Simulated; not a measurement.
**AlBP2: from a guess to a relaxed structure**

Where does this trial cell of AlBP2 go when cell and atoms are let free?

Computed with an electronic-structure code (DFT PBE, scalar-relativistic, plane waves, PAW, unless a step's input says otherwise).

1 further run of the same task is left out (it didn't finish).

### Step 1. The system as given

The structure is tetragonal, space group P-4m2 (No. 115). Conventional cell: a = 3.553 Å, b = 3.553 Å, c = 5.024 Å, α = 90.00°, β = 90.00°, γ = 90.00°. Al (site symmetry -4m2) has 4 P at 2.18 Å as nearest neighbours. B (site symmetry -4m2) has 4 P at 2.18 Å as nearest neighbours. P (site symmetry 2mm) has 2 Al at 2.18 Å and 2 B at 2.18 Å as nearest neighbours.

Coordinates:

```
Al B P
1.0
     3.55250    0.00000    0.00000
     0.00000    3.55250    0.00000
     0.00000    0.00000    5.02400
Al B P
1 1 2
Direct
  0.50000 0.50000 0.50000
  0.00000 0.00000 0.00000
  0.00000 0.50000 0.25000
  0.50000 0.00000 0.75000
```

The start is an ordering of an alloy on its end members' structure types: elements ordered on the sites of the BP type, B/Al on B (P-4m2, No. 115).

### Step 2. Probe: one point on a coarse mesh

File input.yaml:

```yaml
crystal:
  lattice:
    - [3.55250337, 0.0, 0.0]
    - [0.0, 3.55250337, 0.0]
    - [0.0, 0.0, 5.02399844]
  atoms:
    - { symbol: Al, position: [0.5, 0.5, 0.5] }
    - { symbol: B, position: [0.0, 0.0, 0.0] }
    - { symbol: P, position: [0.0, 0.5, 0.25] }
    - { symbol: P, position: [0.5, 0.0, 0.75] }
basis:
  ecutwfc: 420
kpoints:
  mp_grid: { grid: [6, 6, 4] }
hamiltonian:
  xc: pbe
scf:
  occupations: { method: gaussian, width: 0.1 }
  lower_state_search: "off"
output:
  forces: true
  stress: true
  eigenvalues: true
```

Launch:

```sh
> dft run input.yaml --threads 1 --pin off --max-ram 2560MiB --backend cpu --events-out ev --progress --plain --runs-dir out
```

The program printed (excerpt; [...] marks lines left out):

```text
Warning: RAYON_NUM_THREADS=1 ignored (pool sized by the plan → 1); use --threads N
[...]
Pseudopotentials: kind: paw
Pseudopotential: Al, paw, valence charge 3, recommended cutoff 420 eV (normal), Al.paw
Pseudopotential: B, paw, valence charge 3, recommended cutoff 420 eV (normal), B.paw
Pseudopotential: P, paw, valence charge 5, recommended cutoff 420 eV (normal), P.paw
Functional definition: PBE
[...]
Crystal: 4 atoms, lattice volume = 63.404 Å³
Basis set: ecut = 420 eV, 1245 PW (Γ), exchange–correlation on 48×48×72 points (8 copies of the dense FFT grid, shifted against one another)
Bands: 12, of which v1, the nominal top of the filled ones, is band 8 counted from 1 (7 counted from 0)
Symmetry: 8 space group operations
Space group: P-4m2 (ITA 115), of the structure as read, at distance tolerance 4.0e-5 Å
k-points: 30 of 144 (time reversal used)
[...]
SCF iter   1: F=—  HF=-2204.837797 eV  |F-HF|=—  |Δ(HF+E_count)|=         —  Δρ=1.48e-3  dr2=2.48e-3  ethr=1.77e-3  ⟨swp⟩=7.2  Hψ=2793  notcnv=0
[...]
SCF iter   6: F=-2204.837497 eV  HF=-2204.837497 eV  |F-HF|=6.95e-8  |Δ(HF+E_count)|=   1.82e-6  Δρ=9.41e-6  dr2=3.88e-8  ethr=6.25e-10  ⟨swp⟩=5.6  Hψ=2329  notcnv=0
[...]
SCF converged after 6 iterations
Free energy (F): -2204.837497 eV
[...]
E sigma→0 (E₀):  -2204.837497 eV
Fermi energy:    7.166929 eV
[...]
--- Forces (eV/Å), atoms counted from 1 ---
  atom   1  Al    -0.00000000     0.00000000     0.00000000
  atom   2  B     -0.00000000     0.00000000     0.00000000
  atom   3  P      0.00000000     0.00000000    -4.43890184
  atom   4  P      0.00000000     0.00000000     4.43890184
[...]
--- Stress (GPa, compression-positive) ---
        8.253407       0.000000      -0.000000
        0.000000       8.253407       0.000000
       -0.000000       0.000000       6.814739
  P = ⅓ Tr σ = 7.7739 GPa (77.739 kbar)
--- Band table (eV; the first three rows and the last of 30) ---
  k-point 0: bands = ["-6.4066", "-3.0635", "-0.0888", "3.7775", "3.7775", "6.4055", "6.7829", "6.7829", "8.2323", "8.6241", "10.2087", "10.2294"]
[...]
```

Run time: 3.3 s. Hardware: 1 thread of AMD EPYC 7R43 (Zen 3), shared host; peak memory 0.38 GiB.

From the probe: pressure 7.8 GPa, largest force 4.44 eV/Å, gap on this mesh 0.76 eV. A guess like this is first relaxed loosely on the coarse mesh.

### Step 3. Coarse relaxation

input.yaml, as its differences from that of step 2:

```diff
@@ -23 +23,6 @@
   eigenvalues: true
+relax:
+  adjacent_minimum: "off"
+  f_tol: 0.04
+  max_steps: 70
+  cell: { stress_tol: 0.4 }
```

Launch:

```sh
> dft run input.yaml --threads 1 --pin off --max-ram 2560MiB --backend cpu --events-out ev --progress --plain --runs-dir out
```

The program printed:

```text
Warning: RAYON_NUM_THREADS=1 ignored (pool sized by the plan → 1); use --threads N
Engine: dft, x86_64-unknown-linux-gnu
[... 5 set-up lines as earlier in the session ...]
  parameter kappa = 0.804
  parameter beta = 0.06672455060314922
  exchange = pbe_x(kappa = kappa, mu = beta*pi^2/3)
  correlation = pbe_c(beta = beta)
Crystal: 4 atoms, lattice volume = 63.404 Å³
Basis set: ecut = 420 eV, 1245 PW (Γ), exchange–correlation on 48×48×72 points (8 copies of the dense FFT grid, shifted against one another)
Bands: 12, of which v1, the nominal top of the filled ones, is band 8 counted from 1 (7 counted from 0)
[... 2 set-up lines as earlier in the session ...]
k-points: 30 of 144 (time reversal used)
Non-local potential: Al, projectors of the file, l = 0: 2, l = 1: 2, l = 2: 1
Non-local potential: B, projectors of the file, l = 0: 2, l = 1: 2, l = 2: 1
Non-local potential: P, projectors of the file, l = 0: 2, l = 1: 2, l = 2: 2
PAW form: soft (Blöchl's): semilocal exchange-correlation on the pseudo side does not see the compensation charge
PAW one-centre angular grid: Al, 110 points (default); XC on 64 Gauss nodes
PAW one-centre angular grid: B, 110 points (default); XC on 64 Gauss nodes
PAW one-centre angular grid: P, 110 points (default); XC on 64 Gauss nodes
Initial density: superposition of atomic densities (neutral atoms: chi_scale 0, normalization atom), corrected by the library's trained network
Initial wavefunctions: pseudopotential atomic-orbital guess
Functional: x = pbe(κ = 0.804, μ = 0.2195149727645171), c = pbe(β = 0.06672455060314922)
SCF iter   1: F=—  HF=-2204.837797 eV  |F-HF|=—  |Δ(HF+E_count)|=         —  Δρ=1.48e-3  dr2=2.48e-3  ethr=1.77e-3  ⟨swp⟩=7.2  Hψ=2793  notcnv=0
preconditioner: auto → none  [insulator: Δε(μ)=0.737 eV  Ē_g=9.121 eV  σ=0.100 eV  W_gap=1.00  n_scr=14 (ndim 8)  ℏωp=18.7 eV  f_vac=0.000  D(μ)=0.00/eV (n_scr^D=0)  ε∞_Penn≈5.2]
SCF iter   2: F=—  HF=-2204.837473 eV  |F-HF|=—  |Δ(HF+E_count)|=   3.24e-4  Δρ=5.75e-4  dr2=3.50e-4  ethr=1.55e-5  ⟨swp⟩=2.4  Hψ=836  notcnv=0
SCF iter   3: F=—  HF=-2204.837516 eV  |F-HF|=—  |Δ(HF+E_count)|=   4.26e-5  Δρ=3.69e-4  dr2=9.48e-5  ethr=2.19e-6  ⟨swp⟩=2.0  Hψ=522  notcnv=0
SCF iter   4: F=—  HF=-2204.837480 eV  |F-HF|=—  |Δ(HF+E_count)|=   3.62e-5  Δρ=1.75e-4  dr2=1.25e-5  ethr=5.93e-7  ⟨swp⟩=2.5  Hψ=525  notcnv=0
SCF iter   5: F=—  HF=-2204.837495 eV  |F-HF|=—  |Δ(HF+E_count)|=   1.56e-5  Δρ=5.20e-5  dr2=1.13e-6  ethr=7.80e-8  ⟨swp⟩=2.5  Hψ=578  notcnv=0
SCF iter   6: F=-2204.837497 eV  HF=-2204.837497 eV  |F-HF|=6.95e-8  |Δ(HF+E_count)|=   1.82e-6  Δρ=9.41e-6  dr2=3.88e-8  ethr=6.25e-10  ⟨swp⟩=5.6  Hψ=2329  notcnv=0
SCF 1 converged in 6 iterations: F = -2204.837497 eV  dr2 = 3.88e-8
relax step   1: F+E_penalty+E_count = -2204.83749721 eV  Δ(F+E_penalty+E_count) = +0.000e0 eV  max|allowed force component| = 4.439e0 eV/Å  Δτ_max = 0.0000 Å  P = +7.774 GPa  Ω = 63.404 Å³  (6 SCF iters, dr2 threshold 1.00e-7 eV, accepted)
Crystal: 4 atoms, lattice volume = 63.574 Å³
Basis set: ecut = 420 eV, 1225 PW (Γ), exchange–correlation on 48×48×72 points (8 copies of the dense FFT grid, shifted against one another)
Initial density: handed on by an earlier stage of this run
Initial wavefunctions: those handed on with the density
iter 1 solved again at ethr=1.14e-3 eV; its pass at ethr=3.10e-3 eV (dr2=1.83e-1 eV) is discarded
SCF iter   1: F=—  HF=-2205.715982 eV  |F-HF|=—  |Δ(HF+E_count)|=         —  Δρ=1.62e-2  dr2=1.97e-1  ethr=1.14e-3  ⟨swp⟩=1.1  Hψ=3282  notcnv=0
preconditioner: auto → none  [insulator: Δε(μ)=0.491 eV  Ē_g=9.192 eV  σ=0.100 eV  W_gap=1.00  n_scr=14 (ndim 8)  ℏωp=18.6 eV  f_vac=0.000  D(μ)=0.00/eV (n_scr^D=0)  ε∞_Penn≈5.1]
SCF iter   2: F=—  HF=-2205.684775 eV  |F-HF|=—  |Δ(HF+E_count)|=   3.12e-2  Δρ=6.57e-3  dr2=5.36e-2  ethr=1.14e-3  ⟨swp⟩=3.1  Hψ=765  notcnv=0
SCF iter   3: F=—  HF=-2205.673273 eV  |F-HF|=—  |Δ(HF+E_count)|=   1.15e-2  Δρ=4.21e-3  dr2=6.24e-3  ethr=3.35e-4  ⟨swp⟩=2.2  Hψ=714  notcnv=0
SCF iter   4: F=—  HF=-2205.673450 eV  |F-HF|=—  |Δ(HF+E_count)|=   1.77e-4  Δρ=9.45e-4  dr2=3.06e-4  ethr=3.90e-5  ⟨swp⟩=1.8  Hψ=446  notcnv=0
SCF iter   5: F=—  HF=-2205.673458 eV  |F-HF|=—  |Δ(HF+E_count)|=   8.49e-6  Δρ=1.12e-4  dr2=5.07e-6  ethr=1.91e-6  ⟨swp⟩=2.3  Hψ=540  notcnv=0
SCF iter   6: F=—  HF=-2205.673460 eV  |F-HF|=—  |Δ(HF+E_count)|=   1.87e-6  Δρ=2.86e-5  dr2=7.22e-7  ethr=2.50e-9  ⟨swp⟩=8.9  Hψ=2320  notcnv=0
SCF iter   7: F=-2205.673460 eV  HF=-2205.673460 eV  |F-HF|=8.07e-9  |Δ(HF+E_count)|=   1.72e-7  Δρ=6.03e-6  dr2=1.17e-8  ethr=2.50e-9  ⟨swp⟩=5.2  Hψ=1432  notcnv=0
SCF 2 converged in 7 iterations: F = -2205.673460 eV  dr2 = 1.17e-8
relax step   2: F+E_penalty+E_count = -2205.67345977 eV  Δ(F+E_penalty+E_count) = -8.360e-1 eV  max|allowed force component| = 1.438e-1 eV/Å  Δτ_max = 0.1990 Å  P = +2.048 GPa  Ω = 63.574 Å³  energy of the carried Pulay correction = -6.328e-5 eV  (7 SCF iters, dr2 threshold 4.00e-7 eV, accepted)
Crystal: 4 atoms, lattice volume = 64.204 Å³
Basis set: ecut = 420 eV, 1253 PW (Γ), exchange–correlation on 48×48×72 points (8 copies of the dense FFT grid, shifted against one another)
iter 1 solved again at ethr=1.02e-4 eV; its pass at ethr=3.10e-3 eV (dr2=1.63e-2 eV) is discarded
SCF iter   1: F=—  HF=-2205.815707 eV  |F-HF|=—  |Δ(HF+E_count)|=         —  Δρ=4.35e-3  dr2=1.66e-2  ethr=1.02e-4  ⟨swp⟩=1.6  Hψ=3188  notcnv=0
preconditioner: auto → none  [insulator: Δε(μ)=0.629 eV  Ē_g=9.117 eV  σ=0.100 eV  W_gap=1.00  n_scr=14 (ndim 8)  ℏωp=18.5 eV  f_vac=0.000  D(μ)=0.00/eV (n_scr^D=0)  ε∞_Penn≈5.1]
SCF iter   2: F=—  HF=-2205.814831 eV  |F-HF|=—  |Δ(HF+E_count)|=   8.76e-4  Δρ=2.21e-3  dr2=6.05e-3  ethr=1.02e-4  ⟨swp⟩=2.1  Hψ=547  notcnv=0
SCF iter   3: F=—  HF=-2205.813838 eV  |F-HF|=—  |Δ(HF+E_count)|=   9.93e-4  Δρ=1.34e-3  dr2=7.81e-4  ethr=3.78e-5  ⟨swp⟩=2.1  Hψ=501  notcnv=0
SCF iter   4: F=—  HF=-2205.814036 eV  |F-HF|=—  |Δ(HF+E_count)|=   1.98e-4  Δρ=3.25e-4  dr2=4.45e-5  ethr=4.88e-6  ⟨swp⟩=2.5  Hψ=521  notcnv=0
SCF iter   5: F=—  HF=-2205.814055 eV  |F-HF|=—  |Δ(HF+E_count)|=   1.93e-5  Δρ=6.08e-5  dr2=1.39e-6  ethr=2.78e-7  ⟨swp⟩=2.8  Hψ=629  notcnv=0
SCF iter   6: F=-2205.814056 eV  HF=-2205.814056 eV  |F-HF|=1.04e-8  |Δ(HF+E_count)|=   7.12e-7  Δρ=5.88e-6  dr2=1.50e-8  ethr=2.50e-9  ⟨swp⟩=7.8  Hψ=2162  notcnv=0
SCF 3 converged in 6 iterations: F = -2205.814056 eV  dr2 = 1.50e-8
relax step   3: F+E_penalty+E_count = -2205.81405561 eV  Δ(F+E_penalty+E_count) = -1.406e-1 eV  max|allowed force component| = 2.071e-1 eV/Å  Δτ_max = 0.0204 Å  P = +0.116 GPa  Ω = 64.204 Å³  energy of the carried Pulay correction = -2.962e-4 eV  (6 SCF iters, dr2 threshold 4.00e-7 eV, accepted)
Crystal: 4 atoms, lattice volume = 64.295 Å³
Basis set: ecut = 420 eV, 1261 PW (Γ), exchange–correlation on 48×48×72 points (8 copies of the dense FFT grid, shifted against one another)
iter 1 solved again at ethr=5.09e-6 eV; its pass at ethr=3.10e-3 eV (dr2=8.15e-4 eV) is discarded
SCF iter   1: F=—  HF=-2205.827106 eV  |F-HF|=—  |Δ(HF+E_count)|=         —  Δρ=1.34e-3  dr2=8.51e-4  ethr=5.09e-6  ⟨swp⟩=2.3  Hψ=3095  notcnv=0
preconditioner: auto → none  [insulator: Δε(μ)=0.775 eV  Ē_g=9.090 eV  σ=0.100 eV  W_gap=1.00  n_scr=14 (ndim 8)  ℏωp=18.5 eV  f_vac=0.000  D(μ)=0.00/eV (n_scr^D=0)  ε∞_Penn≈5.2]
SCF iter   2: F=—  HF=-2205.827226 eV  |F-HF|=—  |Δ(HF+E_count)|=   1.20e-4  Δρ=7.08e-4  dr2=2.40e-4  ethr=5.09e-6  ⟨swp⟩=2.2  Hψ=499  notcnv=0
SCF iter   3: F=—  HF=-2205.827281 eV  |F-HF|=—  |Δ(HF+E_count)|=   5.54e-5  Δρ=3.21e-4  dr2=9.72e-5  ethr=1.50e-6  ⟨swp⟩=2.1  Hψ=519  notcnv=0
SCF iter   4: F=—  HF=-2205.827280 eV  |F-HF|=—  |Δ(HF+E_count)|=   9.95e-7  Δρ=4.31e-5  dr2=1.05e-6  ethr=6.07e-7  ⟨swp⟩=2.1  Hψ=492  notcnv=0
SCF iter   5: F=-2205.827280 eV  HF=-2205.827280 eV  |F-HF|=2.10e-8  |Δ(HF+E_count)|=   1.85e-7  Δρ=1.41e-5  dr2=1.17e-7  ethr=2.50e-9  ⟨swp⟩=7.7  Hψ=2144  notcnv=0
SCF 4 converged in 5 iterations: F = -2205.827280 eV  dr2 = 1.17e-7
relax step   4: F+E_penalty+E_count = -2205.82728019 eV  Δ(F+E_penalty+E_count) = -1.322e-2 eV  max|allowed force component| = 1.426e-3 eV/Å  Δτ_max = 0.0075 Å  P = -0.245 GPa  Ω = 64.295 Å³  energy of the carried Pulay correction = -3.296e-4 eV  (5 SCF iters, dr2 threshold 4.00e-7 eV, accepted)
Crystal: 4 atoms, lattice volume = 64.181 Å³
iter 1 solved again at ethr=1.57e-7 eV; its pass at ethr=3.10e-3 eV (dr2=2.52e-5 eV) is discarded
SCF iter   1: F=—  HF=-2205.827558 eV  |F-HF|=—  |Δ(HF+E_count)|=         —  Δρ=1.91e-4  dr2=2.77e-5  ethr=1.57e-7  ⟨swp⟩=3.0  Hψ=2932  notcnv=0
preconditioner: auto → none  [insulator: Δε(μ)=0.768 eV  Ē_g=9.101 eV  σ=0.100 eV  W_gap=1.00  n_scr=14 (ndim 8)  ℏωp=18.5 eV  f_vac=0.000  D(μ)=0.00/eV (n_scr^D=0)  ε∞_Penn≈5.2]
SCF iter   2: F=—  HF=-2205.827553 eV  |F-HF|=—  |Δ(HF+E_count)|=   5.21e-6  Δρ=7.79e-5  dr2=4.01e-6  ethr=1.57e-7  ⟨swp⟩=2.7  Hψ=572  notcnv=0
SCF iter   3: F=—  HF=-2205.827553 eV  |F-HF|=—  |Δ(HF+E_count)|=   1.88e-7  Δρ=3.22e-5  dr2=2.10e-6  ethr=2.51e-8  ⟨swp⟩=2.2  Hψ=538  notcnv=0
SCF iter   4: F=-2205.827553 eV  HF=-2205.827553 eV  |F-HF|=1.45e-8  |Δ(HF+E_count)|=   4.54e-7  Δρ=1.19e-5  dr2=8.69e-8  ethr=2.50e-9  ⟨swp⟩=4.7  Hψ=1955  notcnv=0
SCF 5 converged in 4 iterations: F = -2205.827553 eV  dr2 = 8.69e-8
relax step   5: F+E_penalty+E_count = -2205.82755274 eV  Δ(F+E_penalty+E_count) = -2.725e-4 eV  max|allowed force component| = 6.422e-3 eV/Å  Δτ_max = 0.0003 Å  P = -0.024 GPa  Ω = 64.181 Å³  energy of the carried Pulay correction = -2.880e-4 eV  (4 SCF iters, dr2 threshold 4.00e-7 eV, accepted)
Initial wavefunctions: pseudopotential atomic-orbital guess (no wavefunctions were taken with the density)
iter 1 solved again at ethr=1.05e-7 eV; its pass at ethr=3.10e-3 eV (dr2=1.68e-5 eV) is discarded
SCF iter   1: F=—  HF=-2205.828336 eV  |F-HF|=—  |Δ(HF+E_count)|=         —  Δρ=7.15e-5  dr2=4.06e-7  ethr=1.05e-7  ⟨swp⟩=4.0  Hψ=3958  notcnv=0
preconditioner: auto → none  [insulator: Δε(μ)=0.767 eV  Ē_g=9.100 eV  σ=0.100 eV  W_gap=1.00  n_scr=14 (ndim 8)  ℏωp=18.5 eV  f_vac=0.000  D(μ)=0.00/eV (n_scr^D=0)  ε∞_Penn≈5.2]
SCF iter   2: F=—  HF=-2205.828341 eV  |F-HF|=—  |Δ(HF+E_count)|=   4.57e-6  Δρ=3.70e-5  dr2=1.12e-7  ethr=2.54e-9  ⟨swp⟩=2.0  Hψ=593  notcnv=0
SCF iter   3: F=—  HF=-2205.828342 eV  |F-HF|=—  |Δ(HF+E_count)|=   1.19e-6  Δρ=1.13e-5  dr2=5.72e-8  ethr=7.03e-10  ⟨swp⟩=2.0  Hψ=607  notcnv=0
SCF iter   4: F=—  HF=-2205.828342 eV  |F-HF|=—  |Δ(HF+E_count)|=   8.72e-8  Δρ=1.42e-6  dr2=4.04e-9  ethr=3.57e-10  ⟨swp⟩=2.1  Hψ=548  notcnv=0
SCF iter   5: F=-2205.828342 eV  HF=-2205.828342 eV  |F-HF|=6.50e-11  |Δ(HF+E_count)|=  8.88e-10  Δρ=4.59e-7  dr2=9.66e-11  ethr=1.60e-11  ⟨swp⟩=6.6  Hψ=1857  notcnv=0
SCF 6 converged in 5 iterations: F = -2205.828342 eV  dr2 = 9.66e-11
relax step   6: F+E_penalty+E_count = -2205.82834197 eV  Δ(F+E_penalty+E_count) = -7.892e-4 eV  max|allowed force component| = 6.579e-3 eV/Å  Δτ_max = 0.0000 Å  P = -0.004 GPa  Ω = 64.181 Å³  stress off target by 4.27e-2 GPa  SCF on the basis re-selected at this cell (its energy is not comparable with the rows above)  (5 SCF iters)
basis re-selected at this cell: Δ(F+E_penalty+E_count) = -7.892e-4 eV, ΔP = +0.020 GPa vs the last step (what re-selecting the basis moved, of the pressure what is left beyond the Pulay correction that the steps carried, after the strain that the cell walked since its last selection, with what the two solves' SCF thresholds leave and, on support functions, any second-order correction that the steps lacked; it is no measure of the basis error at this ecutwfc). This SCF's stress stands 4.27e-2 GPa from its target on what of the cell is left free (relax.cell.stress_tol is 4.00e-1 GPa) and its largest allowed force component is 6.58e-3 eV/Å (relax.f_tol is 4.00e-2 eV/Å): within both
SCF converged after 5 iterations
Free energy (F): -2205.828342 eV
Harris-Foulkes:  -2205.828342 eV  (|F-HF|=6.50e-11)
Internal energy: -2205.828342 eV  (E = F + TS)
E sigma→0 (E₀):  -2205.828342 eV
Fermi energy:    7.600698 eV
--- Per-component energies (eV) ---
  E_band       = 21.983271
  E_kinetic    = 211.506336
  E_local      = -170.860052  (includes V_loc(G=0)·N_el)
  E_nonlocal   = 89.910038
  E_hartree    = 50.912670
  E_xc         = -195.045242
  E_vxc        = -188.819850  (∫ρ·V_xc dr)
  E_paw        = -1684.887020  (= ΣΔE_a)
  E_vpaw       = -21.578616  (= ΣTr[D̂ρ^β])
  E_aug_tail   = 0.000001  (compensation charges beyond the density's cutoff)
  E_ewald      = -507.365073
  E_smearing   = -0.000000  (= −TS)
  E_closure    = 0.000000  (closes the sum)
  Σ components = -2205.828342   (vs F -2205.828342, Δ=0.00e0)
--- Forces (eV/Å), atoms counted from 1 ---
  atom   1  Al    -0.00000000    -0.00000000     0.00000000
  atom   2  B     -0.00000000    -0.00000000    -0.00000000
  atom   3  P      0.00000000     0.00000000     0.00657905
  atom   4  P      0.00000000     0.00000000    -0.00657905
  max |Σ_I F_I| component: 7.98e-17 eV/Å
--- Stress (GPa, compression-positive) ---
       -0.027158      -0.000000       0.000000
       -0.000000      -0.027158       0.000000
        0.000000       0.000000       0.042689
  P = ⅓ Tr σ = -0.0039 GPa (-0.039 kbar)
--- Band table (eV; the first three rows and the last of 30) ---
  k-point 0: bands = ["-6.5830", "-3.1342", "-0.2014", "3.5022", "3.5022", "6.6412", "7.2128", "7.2128", "7.9798", "8.2725", "10.6077", "10.6224"]
  k-point 1: bands = ["-6.3746", "-3.9183", "0.9846", "3.6169", "3.6169", "5.3698", "6.6972", "6.6972", "8.1175", "8.7412", "10.3514", "11.5298"]
  k-point 2: bands = ["-6.0567", "-4.6231", "2.8388", "3.4759", "3.7537", "3.7537", "6.2601", "6.2601", "8.4108", "8.8426", "10.9919", "11.4663"]
  k-point 29: bands = ["-2.9621", "-2.9621", "-1.0522", "1.9636", "2.4637", "2.5422", "2.8200", "2.8200", "11.2162", "11.2162", "11.3536", "12.4559"]
--- Relaxed structure (5 steps of the walk, 5 accepted, 1 SCFs on fresh bases) ---
  F+E_penalty+E_count = -2205.82834197 eV   max|allowed force component| = 6.579e-3 eV/Å   (the final SCF, on the basis selected at the relaxed cell)
  cell:  # Å, volume = 64.1815 Å³
    - [3.5018370889005968, -3.4316170387838525e-34, 8.750623448898823e-33]
    - [-3.4316170387838525e-34, 3.5018370889005968, 0.0]
    - [1.2375250345306528e-32, 0.0, 5.233806751449524]
  atoms:
    - { symbol: Al, position: [0.49999999999999994, 0.49999999999999994, 0.5] }
    - { symbol: B, position: [2.1770035457925526e-34, 4.057324209716294e-84, 1.7534126964109335e-19] }
    - { symbol: P, position: [5.090969381405929e-34, 0.49999999999999994, 0.20776726899296125] }
    - { symbol: P, position: [0.49999999999999994, 1.0691058840368783e-50, 0.7922327310070387] }
```

It took 21 s on 1 thread of AMD EPYC 7R43 (Zen 3), shared host; peak memory 0.39 GiB.

Relaxation path:

```
step  energy from step 1 (eV/cell)  largest force component (eV/Å)  pressure (GPa)  volume (Å³)
   1                        0.0000                          4.4389            7.77        63.40
   2                       -0.8360                          0.1438            2.05        63.57
   3                       -0.9766                          0.2071            0.12        64.20
   4                       -0.9898                          0.0014           -0.25        64.29
   5                       -0.9901                          0.0064           -0.02        64.18
   6                       -0.9908                          0.0066            0.00        64.18
```

Step 1 is the start. Step 6 repeats the geometry before it on a plane-wave basis chosen anew for that cell, so its energy need not be comparable with the rows above.

|  | before | after | change |
| --- | --- | --- | --- |
| a (Å) | 3.553 | 3.502 | -1.4 % |
| b (Å) | 3.553 | 3.502 | -1.4 % |
| c (Å) | 5.024 | 5.234 | +4.2 % |
| volume (Å³/atom) | 15.85 | 16.05 | +1.2 % |
| shortest distance (Å) | 2.175 | 2.061 | -5.3 % |
| space group (0.01 Å) | P-4m2 | P-4m2 | same |

Forces and stress were held to the start's 8 operations: a distortion of lower symmetry was not tested.

(Part 1 of 2 ends here.)
